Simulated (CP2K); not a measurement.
# CH7FGeOSi (SMILES O[CH]([SiH3])[GeH2][F]) at PM6

Aim: the vertical electron affinity of CH7FGeOSi at PM6, from 2 runs. 

The calculation is run with CP2K 2026.2.

2 further runs of the same task are left out: 1 that didn't finish, 1 set aside as unsound or not needed.

## (1) The molecule

The species is CH7FGeOSi (12 atoms), meant as a singlet with charge 0. SMILES: `O[CH]([SiH3])[GeH2][F]`. The shape comes from a force field and isn't a relaxed structure. This is one conformer, not always the lowest.

Bond lengths: O1–C2 1.346 Å, C2–Si3 1.842 Å, C2–Ge4 1.897 Å, Ge4–F5 1.736 Å, O1–H6 1.054 Å, C2–H7 1.133 Å, Si3–H8 1.527 Å, Si3–H9 1.459 Å, Si3–H10 1.471 Å, Ge4–H11 1.571 Å, Ge4–H12 1.600 Å. Some angles: O1–C2–Si3 107.2°, O1–C2–Ge4 113.0°, Si3–C2–Ge4 108.4°, C2–Ge4–F5 113.7°, O1–C2–H7 111.1°, Si3–C2–H7 108.0°, Ge4–C2–H7 109.1°, C2–O1–H6 107.6°, C2–Si3–H8 109.5°, C2–Si3–H9 111.6°.

## (2) Energy and forces at PM6

File mol.inp:

```
&GLOBAL
 PROJECT_NAME mol
 RUN_TYPE ENERGY_FORCE
 PRINT_LEVEL MEDIUM
&END GLOBAL

&FORCE_EVAL
 METHOD QUICKSTEP
 &DFT
  &QS
   METHOD PM6
   EPS_DEFAULT 1.0E-10
   &SE
    &COULOMB
     CUTOFF [angstrom] 50
     RC_RANGE [angstrom] 0
    &END COULOMB
    &EXCHANGE
     CUTOFF [angstrom] 50
     RC_RANGE [angstrom] 0
    &END EXCHANGE
   &END SE
  &END QS
  # cluster boundary conditions
  &POISSON
   PERIODIC NONE
   POISSON_SOLVER ANALYTIC
  &END POISSON
  # self-consistent field
  &SCF
   SCF_GUESS ATOMIC
   EPS_SCF 1.0E-07
   MAX_SCF 100
   ADDED_MOS 8
   &DIAGONALIZATION
    ALGORITHM STANDARD
   &END DIAGONALIZATION
   &MIXING
    METHOD DIRECT_P_MIXING
    ALPHA 0.4
   &END MIXING
  &END SCF
  &PRINT
   &MOMENTS
    PERIODIC F
    REFERENCE COM
    MAX_MOMENT 1
   &END MOMENTS
   &MO ON
    ENERGIES T
    OCCUPATION_NUMBERS T
    NDIGITS 6
    &EACH
     QS_SCF 0
    &END EACH
    ADD_LAST NUMERIC
   &END MO
   &HIRSHFELD OFF
   &END HIRSHFELD
  &END PRINT
 &END DFT
 &SUBSYS
  # box in angstrom
  &CELL
   ABC 13.9 14.1 14.4
   PERIODIC NONE
  &END CELL
  &COORD
   O      6.398200     8.457700     7.675450
   C      7.120600     7.486900     7.086250
   Si     7.979100     6.557900     8.424650
   Ge     6.054300     6.265700     6.100450
   F      6.966200     4.996200     5.345150
   H      6.055400     9.103800     6.916650
   H      7.910500     7.925100     6.403150
   H      8.917100     7.498700     9.176550
   H      8.835600     5.508100     7.884250
   H      7.028500     5.964100     9.377850
   H      5.207000     7.031900     5.022150
   H      4.982900     5.615000     7.095250
  &END COORD
 &END SUBSYS
 # extra output
 &PRINT
  &FORCES ON
  &END FORCES
 &END PRINT
&END FORCE_EVAL
```

Launch:

```bash
$ OMP_NUM_THREADS=1 cp2k.psmp -i mol.inp -o mol.out
```

What it wrote:

```text
CP2K| version string:                                       CP2K version 2026.2
[...]
 GLOBAL| Method name                                                        CP2K
[...]
 GLOBAL| Run type                                                   ENERGY_FORCE
[...]
                             - Atoms:                                         12
[...]
                             - Spherical basis functions:                     32
[...]
 Number of electrons:                                                         32
[...]
     1 P_Mix/Diag. 0.40E+00    0.0     0.65414312       -34.9201834139 -3.49E+01
[...]
    23 DIIS/Diag.  0.22E-07    0.0     0.00000004       -41.3545326641 -4.26E-14
  *** SCF run converged in    23 steps ***
  Core-core repulsion energy [eV]:                           2162.90934743071421
  Core Hamiltonian energy [eV]:                             -1861.25828791684671
  Two-electron integral energy [eV]:                        -2853.93024409294321
  Electronic energy [eV]:                                   -3288.22340996331786
  Total energy [eV]:                                        -1125.31406253260411
  Atomic reference energy [eV]:                              1129.52513259882926
  Heat of formation [kcal/mol]:                                97.10959037963816
[...]
 SE_DIPOLE| Moment [Debye]          1.45752919      -2.09185588       0.68565178
 SE_DIPOLE| Derivative [a.u.]       0.00000000       0.00000000       0.00000000
 ENERGY| Total FORCE_EVAL ( QS ) energy [hartree]            -41.354532664147136
 FORCES| Atomic forces [hartree/bohr]
 FORCES|   Atom     x               y               z               |f|
 FORCES|      1 -5.32391378E-02  7.41874531E-02  1.89367474E-03   9.13332908E-02
 FORCES|      2  4.77007684E-02 -3.00559674E-02 -3.68765792E-02   6.73691812E-02
 FORCES|      3  8.13240269E-02  1.87641694E-03  9.99937178E-02   1.28902529E-01
 FORCES|      4 -1.18209018E-01 -1.22707017E-02 -6.19266740E-02   1.34010652E-01
 FORCES|      5  7.52008125E-03 -7.65715771E-03 -5.81179547E-03   1.22049438E-02
 FORCES|      6  4.72674445E-03 -7.89375548E-03  2.23668378E-02   2.41853038E-02
 FORCES|      7  3.12233890E-03  2.29830942E-03 -9.77478494E-04   3.99833598E-03
 FORCES|      8 -9.07500562E-03 -7.18657385E-03 -6.07651086E-03   1.30738883E-02
 FORCES|      9  2.36045462E-03 -5.90494851E-03 -6.57220348E-03   9.14516383E-03
 FORCES|     10 -2.60676822E-03 -1.15995867E-03  1.83577819E-03   3.39276085E-03
 FORCES|     11  1.55019285E-02 -1.08615687E-02  8.38261864E-03   2.07014917E-02
 FORCES|     12  2.08735862E-02  4.62845251E-03 -1.62313857E-02   2.68437526E-02
 FORCES| Sum    -5.06539255E-16  0.00000000E+00 -5.55111512E-16
[...]
```

It took 0.46 s on 1 thread of Arm Neoverse N1, shared host; peak memory 0.14 GiB.

## (3) The doublet anion at the same level

File job.inp:

```
&GLOBAL
  PROJECT job
  RUN_TYPE ENERGY_FORCE
  PRINT_LEVEL MEDIUM
&END GLOBAL
&FORCE_EVAL
  METHOD QUICKSTEP
  &DFT
    CHARGE -1
    MULTIPLICITY 2
    LSD T
    &QS
      METHOD PM6
      EPS_DEFAULT 1.0E-10
      &SE
        &COULOMB
          CUTOFF [angstrom] 50
          RC_RANGE [angstrom] 0
        &END COULOMB
        &EXCHANGE
          CUTOFF [angstrom] 50
          RC_RANGE [angstrom] 0
        &END EXCHANGE
      &END SE
    &END QS
    &POISSON
      PERIODIC NONE
      POISSON_SOLVER ANALYTIC
    &END POISSON
    &SCF
      SCF_GUESS ATOMIC
      EPS_SCF 1.0E-07
      MAX_SCF 30
      &OT
        MINIMIZER DIIS
        PRECONDITIONER FULL_ALL
      &END OT
      &OUTER_SCF
        EPS_SCF 1.0E-07
        MAX_SCF 10
      &END OUTER_SCF
    &END SCF
    &PRINT
      &MOMENTS
        PERIODIC F
        REFERENCE COM
        MAX_MOMENT 1
      &END MOMENTS
      &MO_CUBES
        NLUMO 3
        NHOMO -1
        WRITE_CUBE F
      &END MO_CUBES
      &HIRSHFELD OFF
      &END HIRSHFELD
    &END PRINT
  &END DFT
  &SUBSYS
    &CELL
      ABC 13.9 14.1 14.4
      PERIODIC NONE
    &END CELL
    &COORD
      O      6.398200     8.457700     7.675450
      C      7.120600     7.486900     7.086250
      Si     7.979100     6.557900     8.424650
      Ge     6.054300     6.265700     6.100450
      F      6.966200     4.996200     5.345150
      H      6.055400     9.103800     6.916650
      H      7.910500     7.925100     6.403150
      H      8.917100     7.498700     9.176550
      H      8.835600     5.508100     7.884250
      H      7.028500     5.964100     9.377850
      H      5.207000     7.031900     5.022150
      H      4.982900     5.615000     7.095250
    &END COORD
  &END SUBSYS
  &PRINT
    &FORCES ON
    &END FORCES
  &END PRINT
&END FORCE_EVAL
```

Launch:

```bash
$ OMP_NUM_THREADS=1 cp2k.psmp -i job.inp -o job.out
```

What it wrote (excerpt; [...] marks lines left out):

```text
CP2K| version string:                                       CP2K version 2026.2
[...]
 GLOBAL| Method name                                                        CP2K
[...]
 GLOBAL| Run type                                                   ENERGY_FORCE
[...]
                             - Atoms:                                         12
[...]
                             - Spherical basis functions:                     32
[...]
 Number of electrons:                                                         17
[...]
     1 OT DIIS     0.15E+00    0.0     0.13842369       -35.9358280108 -3.59E+01
[...]
    11 OT DIIS     0.15E+00    0.0     0.00000009       -41.3588350672 -4.25E-11
  *** SCF run converged in    11 steps ***
  Core-core repulsion energy [eV]:                           2162.90934743071421
  Core Hamiltonian energy [eV]:                             -1882.45882572871255
  Two-electron integral energy [eV]:                        -2811.76331715295373
  Electronic energy [eV]:                                   -3288.34048430518897
  Total energy [eV]:                                        -1125.43113687447521
  Atomic reference energy [eV]:                              1129.52513259882926
  Heat of formation [kcal/mol]:                                94.40979170512765
[...]
 SE_DIPOLE| Moment [Debye]          5.95125114      -2.16873031       6.29592547
 SE_DIPOLE| Derivative [a.u.]       0.00000000       0.00000000       0.00000000
 *** WARNING in qs_scf_post_se.F:140 :: Printing of MO cube files not ***
 *** implemented for Semi-Empirical method.                           ***
 ENERGY| Total FORCE_EVAL ( QS ) energy [hartree]            -41.358835067241273
[...]
```

It took 2.1 s on 1 thread of Arm Neoverse N1, shared host; peak memory 0.14 GiB.

## (4) Outcome

At PM6:

```
                                                    quantity          value
                             singlet CH7FGeOSi: total energy   -41.35453 Eh
                            singlet CH7FGeOSi: dipole moment         2.64 D
                              singlet CH7FGeOSi: HOMO energy       -9.67 eV
                              singlet CH7FGeOSi: LUMO energy        0.10 eV
                            singlet CH7FGeOSi: HOMO–LUMO gap        9.77 eV
singlet CH7FGeOSi: heat of formation at this unrelaxed shape  97.1 kcal/mol
                 singlet CH7FGeOSi: largest force on an atom     6.891 eV/Å
                                 doublet anion: total energy   -41.35884 Eh
    doublet anion: heat of formation at this unrelaxed shape  94.4 kcal/mol
                     doublet anion: largest force on an atom     6.340 eV/Å
           vertical electron affinity (to the doublet anion)       0.117 eV
```

What this shows: At fixed nuclei the extra electron is bound by 0.12 eV (11.3 kJ/mol). A minimal valence basis can't be trusted even for the sign of an electron affinity.
